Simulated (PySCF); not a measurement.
# C3H8LiS (C2H5 ... Li+ ... CH3S): the cost of one run

Programs: PySCF 2.14.0, with routines of our own; each step states its level. All values are computed. Atoms count from 0.

### 1 The system as given

13 atoms, charge 1, high-spin multiplicity 3; geometry from: GFN2-xTB fragments, placed rigidly.

The system (radical pair across a spacer): C2H5···Li+···CH3S. The radical centres are 7.65 Å apart, edge to face; the spin sites are atoms 0, 1, 2, 3, 4, 5, 6 (1 unpaired) and atoms 7, 8, 9, 10, 11 (1 unpaired).

### 2 Magnetic exchange: CASSCF and SC-NEVPT2/def2-SVP (2,2)

What the job is given:

```
{"job": {"kind": "cas", "basis": "def2-SVP", "active": "magnetic", "zfs": true}, "charge": 1, "high_spin_multiplicity": 3, "spin_sites": [[[0, 1, 2, 3, 4, 5, 6], 1], [[7, 8, 9, 10, 11], 1]]}
C     -0.460000    -0.000600    -2.571800
C      1.010600    -0.012800    -2.586700
H     -1.024100    -0.910700    -2.600000
H     -0.989100     0.932000    -2.597900
H      1.401600     0.346100    -3.547900
H      1.403100    -1.012600    -2.417500
H      1.417300     0.662400    -1.828300
S     -0.460000    -0.000600     5.075700
C     -0.459900    -0.000500     3.283400
H      0.525700    -0.294200     2.931000
H     -0.698500     0.999700     2.931000
H     -1.206800    -0.707300     2.930800
Li    -0.460000    -0.000600     0.998200
```

Level: CASSCF and SC-NEVPT2/def2-SVP spin states, gas phase.

Started as:

```sh
$ OMP_NUM_THREADS=1 python exch_run.py task.json out
```

One launch serves the whole session: the jobs run in the order shown.

Q: Estimate the wall time and peak memory of this first job on 1 thread of Arm Neoverse N1, shared host.

About 6.2 s, with a peak of 0.28 GiB.
